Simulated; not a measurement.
**PH2Br: one candidate of a structure search**

The task: take a trial cell of PH2Br to zero force and stress.

Method: DFT PBE+D3(BJ), scalar-relativistic, plane waves, PAW.

### Step 1. The structure to begin with

Symmetry: P6_3/mmc, No. 194, hexagonal system. Conventional cell: a = 4.535 Å, b = 4.535 Å, c = 9.190 Å, α = 90.00°, β = 90.00°, γ = 120.00°. H (site symmetry 3m) is surrounded by 4 H at 3.02 to 3.10 Å and 3 P at 3.04 Å and 4 Br at 3.04 to 3.05 Å. Around P (site symmetry -6m2) lie 3 Br at 2.62 Å. Around Br (site symmetry -6m2) lie 3 P at 2.62 Å.

As a file:

```xyz
8
Lattice="4.5354 0.0000 0.0000 -2.2677 3.9278 0.0000 0.0000 0.0000 9.1899" Properties=species:S:1:pos:R:3 pbc="T T T"
H     0.0000    2.6185    3.8451
H     2.2677    1.3093    8.4400
H     0.0000    2.6185    0.7499
H     2.2677    1.3093    5.3449
P     0.0000    0.0000    2.2975
P     0.0000    0.0000    6.8924
Br    0.0000    2.6185    6.8924
Br    2.2677    1.3093    2.2975
```

The cell is invented: species swapped into a database cell of Na2CdSn (P6_3/mmc, No. 194), with H on the Na sites, P on the Cd sites and Br on the Sn sites. Lengths come from tabulated atomic sizes and are only a guess.

### Step 2. The guess as it stands, on a coarse mesh

input.yaml

```yaml
crystal:
  lattice:
    - [4.53542379, 0.0, 0.0]
    - [-2.26771189, 3.92779222, 0.0]
    - [0.0, 0.0, 9.189914]
  atoms:
    - { symbol: H, position: [0.33333333, 0.66666667, 0.41839999] }
    - { symbol: H, position: [0.66666667, 0.33333333, 0.91839999] }
    - { symbol: H, position: [0.33333333, 0.66666667, 0.08160001] }
    - { symbol: H, position: [0.66666667, 0.33333333, 0.58160001] }
    - { symbol: P, position: [0.0, 0.0, 0.25] }
    - { symbol: P, position: [0.0, 0.0, 0.75] }
    - { symbol: Br, position: [0.33333333, 0.66666667, 0.75] }
    - { symbol: Br, position: [0.66666667, 0.33333333, 0.25] }
basis:
  ecutwfc: 420
kpoints:
  mp_grid: { grid: [6, 6, 2] }
hamiltonian:
  xc: pbe
  dispersion: d3bj
scf:
  occupations: { method: gaussian, width: 0.1 }
  lower_state_search: "off"
output:
  forces: true
  stress: true
  eigenvalues: true
```

Started as:

```
$ dft run input.yaml --threads 1 --pin off --max-ram 2560MiB --backend cpu --events-out ev --progress --plain --runs-dir out
```

Standard output, shortened:

```text
Warning: RAYON_NUM_THREADS=1 ignored (pool sized by the plan → 1); use --threads N
[...]
Pseudopotentials: kind: paw
Pseudopotential: H, paw, valence charge 1, recommended cutoff 420 eV (normal), H.paw
Pseudopotential: P, paw, valence charge 5, recommended cutoff 420 eV (normal), P.paw
Pseudopotential: Br, paw, valence charge 7, recommended cutoff 420 eV (normal), Br.paw
Functional definition: PBE
[...]
Crystal: 8 atoms, lattice volume = 163.711 Å³
Basis set: ecut = 420 eV, 3205 PW (Γ), exchange–correlation on 64×64×128 points (8 copies of the dense FFT grid, shifted against one another)
Bands: 22, of which v1, the nominal top of the filled ones, is band 14 counted from 1 (13 counted from 0)
Symmetry: 24 space group operations
[...]
Fermi energy:    1.338387 eV
[...]
--- Forces (eV/Å), atoms counted from 1 ---
  atom   1  H      0.00000000     0.00000000    -0.51960890
  atom   2  H     -0.00000000    -0.00000000    -0.51960890
  atom   3  H     -0.00000000     0.00000000     0.51960890
  atom   4  H     -0.00000000    -0.00000000     0.51960890
  atom   5  P     -0.00000000    -0.00000000     0.00000000
  atom   6  P      0.00000000     0.00000000     0.00000000
  atom   7  Br     0.00000000    -0.00000000     0.00000000
  atom   8  Br     0.00000000     0.00000000     0.00000000
[...]
--- Stress (GPa, compression-positive) ---
       -5.520791       0.000000       0.000000
        0.000000      -5.520791       0.000000
        0.000000       0.000000      -5.855737
  P = ⅓ Tr σ = -5.6324 GPa (-56.324 kbar)
--- Band table (eV; the first three rows and the last of 14) ---
[... band rows left out ...]
[...]
```

Wall time 2.8 s (1 thread of Arm Neoverse V2, shared host); peak memory 0.37 GiB.

The probe gives pressure -5.6 GPa, largest force 0.52 eV/Å, gap on this mesh none (metal). A cheap, loose relaxation comes first.

### Step 3. Rough relaxation on the coarse mesh

input.yaml, as its differences from that of step 2:

```diff
@@ -28 +28,6 @@
   eigenvalues: true
+relax:
+  adjacent_minimum: "off"
+  f_tol: 0.04
+  max_steps: 70
+  cell: { stress_tol: 0.4 }
```

Started as:

```
$ dft run input.yaml --threads 1 --pin off --max-ram 2560MiB --backend cpu --events-out ev --progress --plain --runs-dir out
```

Standard output:

```text
Warning: RAYON_NUM_THREADS=1 ignored (pool sized by the plan → 1); use --threads N
Engine: dft, aarch64-unknown-linux-gnu
Pseudopotentials: kind: paw
Pseudopotential: H, paw, valence charge 1, recommended cutoff 420 eV (normal), H.paw
Pseudopotential: P, paw, valence charge 5, recommended cutoff 420 eV (normal), P.paw
Pseudopotential: Br, paw, valence charge 7, recommended cutoff 420 eV (normal), Br.paw
Functional definition: PBE
  parameter kappa = 0.804
  parameter beta = 0.06672455060314922
  exchange = pbe_x(kappa = kappa, mu = beta*pi^2/3)
  correlation = pbe_c(beta = beta)
Crystal: 8 atoms, lattice volume = 163.711 Å³
Basis set: ecut = 420 eV, 3205 PW (Γ), exchange–correlation on 64×64×128 points (8 copies of the dense FFT grid, shifted against one another)
Bands: 22, of which v1, the nominal top of the filled ones, is band 14 counted from 1 (13 counted from 0)
Symmetry: 24 space group operations
Space group: P63/mmc (ITA 194), of the structure as read, at distance tolerance 5.5e-5 Å
k-points: 14 of 72
Non-local potential: H, projectors of the file, l = 0: 2, l = 1: 1
Non-local potential: P, projectors of the file, l = 0: 2, l = 1: 2, l = 2: 2
Non-local potential: Br, projectors of the file, l = 0: 2, l = 1: 2, l = 2: 2
PAW form: soft (Blöchl's): semilocal exchange-correlation on the pseudo side does not see the compensation charge
PAW one-centre angular grid: H, 110 points (default); XC on 64 Gauss nodes
PAW one-centre angular grid: P, 110 points (default); XC on 64 Gauss nodes
PAW one-centre angular grid: Br, 110 points (default); XC on 64 Gauss nodes
Initial density: superposition of atomic densities (neutral atoms: chi_scale 0, normalization atom), corrected by the library's trained network
Initial wavefunctions: pseudopotential atomic-orbital guess
Functional: x = pbe(κ = 0.804, μ = 0.2195149727645171), c = pbe(β = 0.06672455060314922)
SCF iter   1: F=—  HF=-7129.157902 eV  |F-HF|=—  |Δ(HF+E_count)|=         —  Δρ=5.46e-3  dr2=7.65e-2  ethr=1.77e-3  ⟨swp⟩=9.1  Hψ=1848  notcnv=0
preconditioner: auto → Kerker (q_TF=auto, 2.033 Å⁻¹)  [metal: Δε(μ)=0.093 eV  Ē_g=6.576 eV  σ=0.100 eV  W_gap=0.45  n_scr=22 (ndim 8)  ℏωp=14.2 eV  f_vac=0.000  D(μ)=5.30/eV (n_scr^D=36)]
SCF iter   2: F=—  HF=-7129.153550 eV  |F-HF|=—  |Δ(HF+E_count)|=   4.35e-3  Δρ=2.42e-3  dr2=1.47e-2  ethr=2.73e-4  ⟨swp⟩=1.9  Hψ=486  notcnv=0
SCF iter   3: F=—  HF=-7129.154757 eV  |F-HF|=—  |Δ(HF+E_count)|=   1.21e-3  Δρ=6.12e-4  dr2=6.99e-4  ethr=5.24e-5  ⟨swp⟩=1.9  Hψ=407  notcnv=0
SCF iter   4: F=—  HF=-7129.155432 eV  |F-HF|=—  |Δ(HF+E_count)|=   6.75e-4  Δρ=1.13e-4  dr2=3.54e-5  ethr=2.50e-6  ⟨swp⟩=2.4  Hψ=482  notcnv=0
SCF iter   5: F=—  HF=-7129.155457 eV  |F-HF|=—  |Δ(HF+E_count)|=   2.52e-5  Δρ=3.61e-5  dr2=3.02e-6  ethr=1.27e-7  ⟨swp⟩=2.1  Hψ=442  notcnv=0
SCF iter   6: F=-7129.155460 eV  HF=-7129.155460 eV  |F-HF|=5.38e-8  |Δ(HF+E_count)|=   2.76e-6  Δρ=6.11e-6  dr2=7.26e-8  ethr=3.57e-10  ⟨swp⟩=8.5  Hψ=1947  notcnv=0
SCF 1 converged in 6 iterations: F = -7129.155460 eV  dr2 = 7.26e-8
relax step   1: F+E_penalty+E_count = -7129.15545971 eV  Δ(F+E_penalty+E_count) = +0.000e0 eV  max|allowed force component| = 5.196e-1 eV/Å  Δτ_max = 0.0000 Å  P = -5.632 GPa  Ω = 163.711 Å³  (6 SCF iters, dr2 threshold 1.00e-7 eV, accepted)
Crystal: 8 atoms, lattice volume = 146.841 Å³
Basis set: ecut = 420 eV, 2927 PW (Γ), exchange–correlation on 64×64×128 points (8 copies of the dense FFT grid, shifted against one another)
Initial density: handed on by an earlier stage of this run
Initial wavefunctions: those handed on with the density
iter 1 solved again at ethr=4.53e-4 eV; its pass at ethr=3.10e-3 eV (dr2=1.27e-1 eV) is discarded
SCF iter   1: F=—  HF=-7130.004937 eV  |F-HF|=—  |Δ(HF+E_count)|=         —  Δρ=6.92e-3  dr2=1.27e-1  ethr=4.53e-4  ⟨swp⟩=1.2  Hψ=2112  notcnv=0
preconditioner: auto → Kerker (q_TF=auto, 2.070 Å⁻¹)  [metal: Δε(μ)=0.074 eV  Ē_g=6.932 eV  σ=0.100 eV  W_gap=0.40  n_scr=22 (ndim 8)  ℏωp=15.0 eV  f_vac=0.000  D(μ)=6.77/eV (n_scr^D=56)]
SCF iter   2: F=—  HF=-7129.989176 eV  |F-HF|=—  |Δ(HF+E_count)|=   1.58e-2  Δρ=3.91e-3  dr2=4.16e-2  ethr=4.52e-4  ⟨swp⟩=1.3  Hψ=314  notcnv=0
SCF iter   3: F=—  HF=-7129.981523 eV  |F-HF|=—  |Δ(HF+E_count)|=   7.65e-3  Δρ=6.59e-4  dr2=1.07e-3  ethr=1.49e-4  ⟨swp⟩=2.0  Hψ=409  notcnv=0
SCF iter   4: F=—  HF=-7129.981589 eV  |F-HF|=—  |Δ(HF+E_count)|=   6.64e-5  Δρ=1.73e-4  dr2=7.65e-5  ethr=3.83e-6  ⟨swp⟩=2.7  Hψ=522  notcnv=0
SCF iter   5: F=—  HF=-7129.981597 eV  |F-HF|=—  |Δ(HF+E_count)|=   7.91e-6  Δρ=5.56e-5  dr2=9.42e-6  ethr=2.73e-7  ⟨swp⟩=2.4  Hψ=476  notcnv=0
SCF iter   6: F=-7129.981599 eV  HF=-7129.981599 eV  |F-HF|=1.59e-7  |Δ(HF+E_count)|=   2.40e-6  Δρ=1.44e-5  dr2=4.60e-7  ethr=2.86e-9  ⟨swp⟩=6.4  Hψ=1850  notcnv=0
SCF 2 converged in 6 iterations: F = -7129.981599 eV  dr2 = 4.60e-7
relax step   2: F+E_penalty+E_count = -7129.98159932 eV  Δ(F+E_penalty+E_count) = -8.261e-1 eV  max|allowed force component| = 5.823e-1 eV/Å  Δτ_max = 0.1271 Å  P = -4.077 GPa  Ω = 146.841 Å³  energy of the carried Pulay correction = +5.201e-3 eV  (6 SCF iters, dr2 threshold 8.00e-7 eV, accepted)
Crystal: 8 atoms, lattice volume = 135.208 Å³
Basis set: ecut = 420 eV, 2661 PW (Γ), exchange–correlation on 64×64×128 points (8 copies of the dense FFT grid, shifted against one another)
iter 1 solved again at ethr=2.64e-4 eV; its pass at ethr=3.10e-3 eV (dr2=7.38e-2 eV) is discarded
SCF iter   1: F=—  HF=-7130.664254 eV  |F-HF|=—  |Δ(HF+E_count)|=         —  Δρ=4.89e-3  dr2=7.37e-2  ethr=2.64e-4  ⟨swp⟩=1.3  Hψ=2097  notcnv=0
preconditioner: auto → Kerker (q_TF=auto, 2.099 Å⁻¹)  [metal: Δε(μ)=0.121 eV  Ē_g=8.969 eV  σ=0.100 eV  W_gap=0.47  n_scr=22 (ndim 8)  ℏωp=16.9 eV  f_vac=0.000  D(μ)=7.02/eV (n_scr^D=68)]
SCF iter   2: F=—  HF=-7130.655818 eV  |F-HF|=—  |Δ(HF+E_count)|=   8.44e-3  Δρ=3.03e-3  dr2=2.91e-2  ethr=2.63e-4  ⟨swp⟩=1.0  Hψ=308  notcnv=0
preconditioner: auto → Resta (q_TF=auto, 2.099 Å⁻¹)  ε∞=4.5  [insulator: Δε(μ)=0.142 eV  Ē_g=8.977 eV  σ=0.100 eV  W_gap=0.52  n_scr=22 (ndim 8)  ℏωp=16.9 eV  f_vac=0.000  D(μ)=6.93/eV (n_scr^D=68)  ε∞_Penn≈4.5]
SCF iter   3: F=—  HF=-7130.650232 eV  |F-HF|=—  |Δ(HF+E_count)|=   5.59e-3  Δρ=4.23e-4  dr2=3.34e-4  ethr=1.04e-4  ⟨swp⟩=2.1  Hψ=441  notcnv=0
SCF iter   4: F=—  HF=-7130.650421 eV  |F-HF|=—  |Δ(HF+E_count)|=   1.90e-4  Δρ=9.68e-5  dr2=1.26e-5  ethr=1.19e-6  ⟨swp⟩=2.2  Hψ=511  notcnv=0
SCF iter   5: F=—  HF=-7130.650437 eV  |F-HF|=—  |Δ(HF+E_count)|=   1.51e-5  Δρ=2.42e-5  dr2=8.30e-7  ethr=4.52e-8  ⟨swp⟩=2.1  Hψ=489  notcnv=0
SCF iter   6: F=-7130.650438 eV  HF=-7130.650438 eV  |F-HF|=1.34e-8  |Δ(HF+E_count)|=   9.93e-7  Δρ=4.44e-6  dr2=2.42e-8  ethr=2.86e-9  ⟨swp⟩=7.7  Hψ=1607  notcnv=0
SCF 3 converged in 6 iterations: F = -7130.650438 eV  dr2 = 2.42e-8
relax step   3: F+E_penalty+E_count = -7130.65043752 eV  Δ(F+E_penalty+E_count) = -6.688e-1 eV  max|allowed force component| = 6.400e-1 eV/Å  Δτ_max = 0.1435 Å  P = -2.690 GPa  Ω = 135.208 Å³  energy of the carried Pulay correction = +9.131e-3 eV  (6 SCF iters, dr2 threshold 8.00e-7 eV, accepted)
[... from here on, the SCF cycles and remarks between the steps are left out ...]
relax step   4: F+E_penalty+E_count = -7131.37803816 eV  Δ(F+E_penalty+E_count) = -7.276e-1 eV  max|allowed force component| = 9.514e-1 eV/Å  Δτ_max = 0.1515 Å  P = -1.667 GPa  Ω = 126.879 Å³  energy of the carried Pulay correction = +1.214e-2 eV  (6 SCF iters, dr2 threshold 8.00e-7 eV, accepted)
relax step   5: F+E_penalty+E_count = -7132.61073837 eV  Δ(F+E_penalty+E_count) = -1.233e0 eV  max|allowed force component| = 1.946e0 eV/Å  Δτ_max = 0.1666 Å  P = -0.193 GPa  Ω = 120.464 Å³  energy of the carried Pulay correction = +1.458e-2 eV  (6 SCF iters, dr2 threshold 8.00e-7 eV, accepted)
relax step   6: F+E_penalty+E_count = -7133.40605573 eV  Δ(F+E_penalty+E_count) = -7.953e-1 eV  max|allowed force component| = 2.696e0 eV/Å  Δτ_max = 0.0468 Å  P = -1.501 GPa  Ω = 119.719 Å³  energy of the carried Pulay correction = +1.487e-2 eV  (6 SCF iters, dr2 threshold 8.00e-7 eV, accepted)
relax step   7: F+E_penalty+E_count = -7134.64141169 eV  Δ(F+E_penalty+E_count) = -1.235e0 eV  max|allowed force component| = 3.394e0 eV/Å  Δτ_max = 0.0508 Å  P = -0.422 GPa  Ω = 112.394 Å³  energy of the carried Pulay correction = +1.780e-2 eV  (6 SCF iters, dr2 threshold 8.00e-7 eV, accepted)
relax step   8: F+E_penalty+E_count = -7135.78188612 eV  Δ(F+E_penalty+E_count) = -1.140e0 eV  max|allowed force component| = 3.563e0 eV/Å  Δτ_max = 0.0230 Å  P = -0.117 GPa  Ω = 106.898 Å³  energy of the carried Pulay correction = +2.011e-2 eV  (6 SCF iters, dr2 threshold 8.00e-7 eV, accepted)
relax step   9: F+E_penalty+E_count = -7137.82926206 eV  Δ(F+E_penalty+E_count) = -2.047e0 eV  max|allowed force component| = 1.198e0 eV/Å  Δτ_max = 0.1950 Å  P = +3.897 GPa  Ω = 103.065 Å³  energy of the carried Pulay correction = +2.178e-2 eV  (6 SCF iters, dr2 threshold 8.00e-7 eV, accepted)
relax step  10: F+E_penalty+E_count = -7138.03462734 eV  Δ(F+E_penalty+E_count) = -2.054e-1 eV  max|allowed force component| = 1.876e0 eV/Å  Δτ_max = 0.0891 Å  P = +1.444 GPa  Ω = 112.115 Å³  energy of the carried Pulay correction = +1.792e-2 eV  (6 SCF iters, dr2 threshold 8.00e-7 eV, accepted)
relax step  11: F+E_penalty+E_count = -7137.67721310 eV  Δ(F+E_penalty+E_count) = +3.574e-1 eV  max|allowed force component| = 1.508e0 eV/Å  Δτ_max = 0.1629 Å  P = -1.882 GPa  Ω = 114.663 Å³  energy of the carried Pulay correction = +1.688e-2 eV  (6 SCF iters, dr2 threshold 8.00e-7 eV, rejected (line search))
relax step  12: F+E_penalty+E_count = -7138.12176616 eV  Δ(F+E_penalty+E_count) = -8.714e-2 eV  max|allowed force component| = 3.759e-1 eV/Å  Δτ_max = 0.0467 Å  P = -0.259 GPa  Ω = 112.798 Å³  energy of the carried Pulay correction = +1.764e-2 eV  (8 SCF iters, accepted)
relax step  13: F+E_penalty+E_count = -7138.12705437 eV  Δ(F+E_penalty+E_count) = -5.288e-3 eV  max|allowed force component| = 3.764e-2 eV/Å  Δτ_max = 0.0117 Å  P = +0.052 GPa  Ω = 112.787 Å³  energy of the carried Pulay correction = +1.764e-2 eV  (6 SCF iters, dr2 threshold 8.00e-7 eV, accepted)
Basis set: ecut = 420 eV, 2197 PW (Γ), exchange–correlation on 64×64×80 points (8 copies of the dense FFT grid, shifted against one another)
Initial wavefunctions: pseudopotential atomic-orbital guess (no wavefunctions were taken with the density)
iter 1 solved again at ethr=3.01e-7 eV; its pass at ethr=3.10e-3 eV (dr2=8.43e-5 eV) is discarded
SCF iter   1: F=—  HF=-7138.124042 eV  |F-HF|=—  |Δ(HF+E_count)|=         —  Δρ=4.54e-4  dr2=1.70e-5  ethr=3.01e-7  ⟨swp⟩=4.4  Hψ=2967  notcnv=0
preconditioner: auto → Kerker (q_TF=auto, 2.163 Å⁻¹)  [metal: Δε(μ)=0.035 eV  Ē_g=10.331 eV  σ=0.100 eV  W_gap=0.19  n_scr=22 (ndim 8)  ℏωp=18.5 eV  f_vac=0.000  D(μ)=6.90/eV (n_scr^D=72)]
SCF iter   2: F=—  HF=-7138.124268 eV  |F-HF|=—  |Δ(HF+E_count)|=   2.27e-4  Δρ=2.37e-4  dr2=4.68e-6  ethr=6.08e-8  ⟨swp⟩=2.1  Hψ=381  notcnv=0
SCF iter   3: F=—  HF=-7138.124342 eV  |F-HF|=—  |Δ(HF+E_count)|=   7.38e-5  Δρ=2.99e-6  dr2=4.50e-9  ethr=1.67e-8  ⟨swp⟩=2.2  Hψ=465  notcnv=0
iter 4 did not close the SCF: its close was put off for the readings that it lacked (scf_convergence_deferred on its scf_iter line)
SCF iter   4: F=-7138.124342 eV  HF=-7138.124342 eV  |F-HF|=5.28e-10  |Δ(HF+E_count)|=   2.42e-8  Δρ=7.13e-7  dr2=5.12e-10  ethr=1.61e-11  ⟨swp⟩=3.0  Hψ=636  notcnv=0
iter 5 did not close the SCF: its close was put off for the readings that it lacked (scf_convergence_deferred on its scf_iter line)
SCF iter   5: F=-7138.124342 eV  HF=-7138.124342 eV  |F-HF|=1.46e-11  |Δ(HF+E_count)|=  6.22e-10  Δρ=1.45e-7  dr2=2.79e-11  ethr=1.83e-12  ⟨swp⟩=2.1  Hψ=473  notcnv=0
SCF iter   6: F=-7138.124342 eV  HF=-7138.124342 eV  |F-HF|=2.73e-12  |Δ(HF+E_count)|=  1.64e-11  Δρ=2.81e-8  dr2=1.14e-12  ethr=1.00e-12  ⟨swp⟩=3.6  Hψ=1191  notcnv=0
SCF 14 converged in 6 iterations: F = -7138.124342 eV  dr2 = 1.14e-12
relax step  14: F+E_penalty+E_count = -7138.12434236 eV  Δ(F+E_penalty+E_count) = +2.712e-3 eV  max|allowed force component| = 2.680e-2 eV/Å  Δτ_max = 0.0000 Å  P = +0.053 GPa  Ω = 112.787 Å³  stress off target by 5.50e-2 GPa  SCF on the basis re-selected at this cell (its energy is not comparable with the rows above)  (6 SCF iters)
basis re-selected at this cell: Δ(F+E_penalty+E_count) = +2.712e-3 eV, ΔP = +0.001 GPa vs the last step (what re-selecting the basis moved, of the pressure what is left beyond the Pulay correction that the steps carried, after the strain that the cell walked since its last selection, with what the two solves' SCF thresholds leave and, on support functions, any second-order correction that the steps lacked; it is no measure of the basis error at this ecutwfc). The dense FFT grid was sized anew with the basis: this SCF ran on 32×32×40 points, the steps before it on 32×32×64, so part of this shift can come from that change (see relax.cell in the input reference). This SCF's stress stands 5.50e-2 GPa from its target on what of the cell is left free (relax.cell.stress_tol is 4.00e-1 GPa) and its largest allowed force component is 2.68e-2 eV/Å (relax.f_tol is 4.00e-2 eV/Å): within both
SCF converged after 6 iterations
Free energy (F): -7138.124342 eV
Harris-Foulkes:  -7138.124342 eV  (|F-HF|=2.73e-12)
Internal energy: -7138.089860 eV  (E = F + TS)
E sigma→0 (E₀):  -7138.107101 eV
Entropy (-TS):   -0.034482 eV (-4.310 meV/atom)
Fermi energy:    5.109571 eV
--- Per-component energies (eV) ---
  E_band       = -40.488630
  E_kinetic    = 452.034711
  E_local      = -529.516830  (includes V_loc(G=0)·N_el)
  E_nonlocal   = 215.503426
  E_hartree    = 114.530207
  E_xc         = -680.592742
  E_vxc        = -365.911886  (∫ρ·V_xc dr)
  E_paw        = -5634.699124  (= ΣΔE_a)
  E_vpaw       = -41.653449  (= ΣTr[D̂ρ^β])
  E_aug_tail   = -0.005022  (compensation charges beyond the density's cutoff)
  E_ewald      = -1073.911825
  E_disp       = -1.432660  (pairwise vdW)
  E_smearing   = -0.034482  (= −TS)
  E_closure    = -0.000000  (closes the sum)
  Σ components = -7138.124342   (vs F -7138.124342, Δ=0.00e0)
--- Forces (eV/Å), atoms counted from 1 ---
  atom   1  H     -0.00000000    -0.00000000     0.02679516
  atom   2  H      0.00000000     0.00000000     0.02679516
  atom   3  H     -0.00000000    -0.00000000    -0.02679516
  atom   4  H      0.00000000     0.00000000    -0.02679516
  atom   5  P     -0.00000000     0.00000000     0.00000000
  atom   6  P      0.00000000     0.00000000     0.00000000
  atom   7  Br    -0.00000000    -0.00000000     0.00000000
  atom   8  Br     0.00000000     0.00000000     0.00000000
  max |Σ_I F_I| component: 3.33e-16 eV/Å
--- Stress (GPa, compression-positive) ---
        0.055042       0.000000      -0.000000
        0.000000       0.055042      -0.000000
       -0.000000      -0.000000       0.049433
  P = ⅓ Tr σ = 0.0532 GPa (0.532 kbar)
--- Band table (eV; the first three rows and the last of 14) ---
  k-point 0: bands = ["-11.4397", "-10.8842", "-4.7147", "-3.5098", "-0.9091", "-0.6676", "-0.6267", "0.1911", "0.1911", "0.2949", "0.2949", "2.3275", "3.5405", "4.6375", "4.6375", "4.9626", "4.9626", "8.3308", "11.2750", "11.2750", "12.3296", "12.8532"]
  k-point 1: bands = ["-11.1679", "-11.1679", "-4.2868", "-4.2868", "-1.1417", "-1.1417", "0.2759", "0.2759", "0.2759", "0.2759", "1.5888", "1.5888", "4.6034", "4.6034", "4.6034", "4.6034", "5.3705", "5.3705", "11.0814", "11.0814", "13.5022", "13.5022"]
  k-point 2: bands = ["-11.3463", "-10.8522", "-5.0576", "-3.8134", "-1.2066", "-1.0119", "-0.4360", "-0.2038", "0.4137", "0.5046", "1.0799", "2.2143", "3.2450", "4.9440", "5.0637", "5.5322", "5.6903", "8.2686", "10.6735", "11.0191", "12.5235", "12.9258"]
  k-point 13: bands = ["-10.8441", "-10.8441", "-5.3240", "-5.3240", "-3.0800", "-3.0800", "1.1616", "1.1616", "2.2357", "2.2357", "2.5825", "2.5825", "4.3021", "4.3021", "4.5153", "4.5153", "7.7592", "7.7592", "8.9295", "8.9295", "13.6827", "13.6827"]
--- Relaxed structure (13 steps of the walk, 12 accepted, 1 SCFs on fresh bases) ---
  F+E_penalty+E_count = -7138.12434236 eV   max|allowed force component| = 2.680e-2 eV/Å   (the final SCF, on the basis selected at the relaxed cell)
  cell:  # Å, volume = 112.7865 Å³
    - [4.6927343732250275, -2.9868779267713846e-9, 0.0]
    - [-2.346367184025802, 4.064027181918758, 0.0]
    - [0.0, 0.0, 5.913908109478207]
  atoms:
    - { symbol: H, position: [0.3333333333333333, 0.6666666666666667, 0.31410138287585077] }
    - { symbol: H, position: [0.6666666666666665, 0.33333333333333337, 0.8141013828758509] }
    - { symbol: H, position: [0.3333333333333333, 0.6666666666666667, 0.1858986171241491] }
    - { symbol: H, position: [0.6666666666666665, 0.33333333333333337, 0.6858986171241488] }
    - { symbol: P, position: [-7.366733229009046e-34, 3.407821516224531e-33, 0.24999999999999997] }
    - { symbol: P, position: [1.9441108981840005e-33, -2.2146746458574375e-33, 0.7499999999999998] }
    - { symbol: Br, position: [0.3333333333333333, 0.6666666666666667, 0.7499999999999998] }
    - { symbol: Br, position: [0.6666666666666665, 0.33333333333333337, 0.24999999999999997] }
```

It took 45 s on 1 thread of Arm Neoverse V2, shared host; peak memory 0.39 GiB.

Step by step:

| step | E - E(step 1) (eV/cell) | largest force component (eV/Å) | pressure (GPa) | volume (Å³) |
| --- | --- | --- | --- | --- |
| 1 | 0.0000 | 0.5196 | -5.63 | 163.71 |
| 2 | -0.8261 | 0.5823 | -4.08 | 146.84 |
| 3 | -1.4950 | 0.6400 | -2.69 | 135.21 |
| 4 | -2.2226 | 0.9514 | -1.67 | 126.88 |
| 5 | -3.4553 | 1.9462 | -0.19 | 120.46 |
| 6 | -4.2506 | 2.6960 | -1.50 | 119.72 |
| 7 | -5.4860 | 3.3942 | -0.42 | 112.39 |
| 8 | -6.6264 | 3.5630 | -0.12 | 106.90 |
| 9 | -8.6738 | 1.1976 | 3.90 | 103.06 |
| 10 | -8.8792 | 1.8765 | 1.44 | 112.12 |
| 11 | -8.5218 | 1.5082 | -1.88 | 114.66 |
| 12 | -8.9663 | 0.3759 | -0.26 | 112.80 |
| 13 | -8.9716 | 0.0376 | 0.05 | 112.79 |
| 14 | -8.9689 | 0.0268 | 0.05 | 112.79 |

Step 1 is the start. Step 14 repeats the geometry before it on a plane-wave basis chosen anew for that cell, so its energy need not be comparable with the rows above. Step 11 was tried and not accepted.

|  | before | after | change |
| --- | --- | --- | --- |
| a (Å) | 4.535 | 4.693 | +3.5 % |
| b (Å) | 4.535 | 4.693 | +3.5 % |
| c (Å) | 9.190 | 5.914 | -35.6 % |
| volume (Å³/atom) | 20.46 | 14.10 | -31.1 % |
| shortest distance (Å) | 2.619 | 0.758 | -71.0 % |
| space group (0.01 Å) | P6_3/mmc | P6_3/mmc | same |

Forces and stress were held to the start's 24 operations: a distortion of lower symmetry was not tested.

(Part 1 of 4 ends here.)
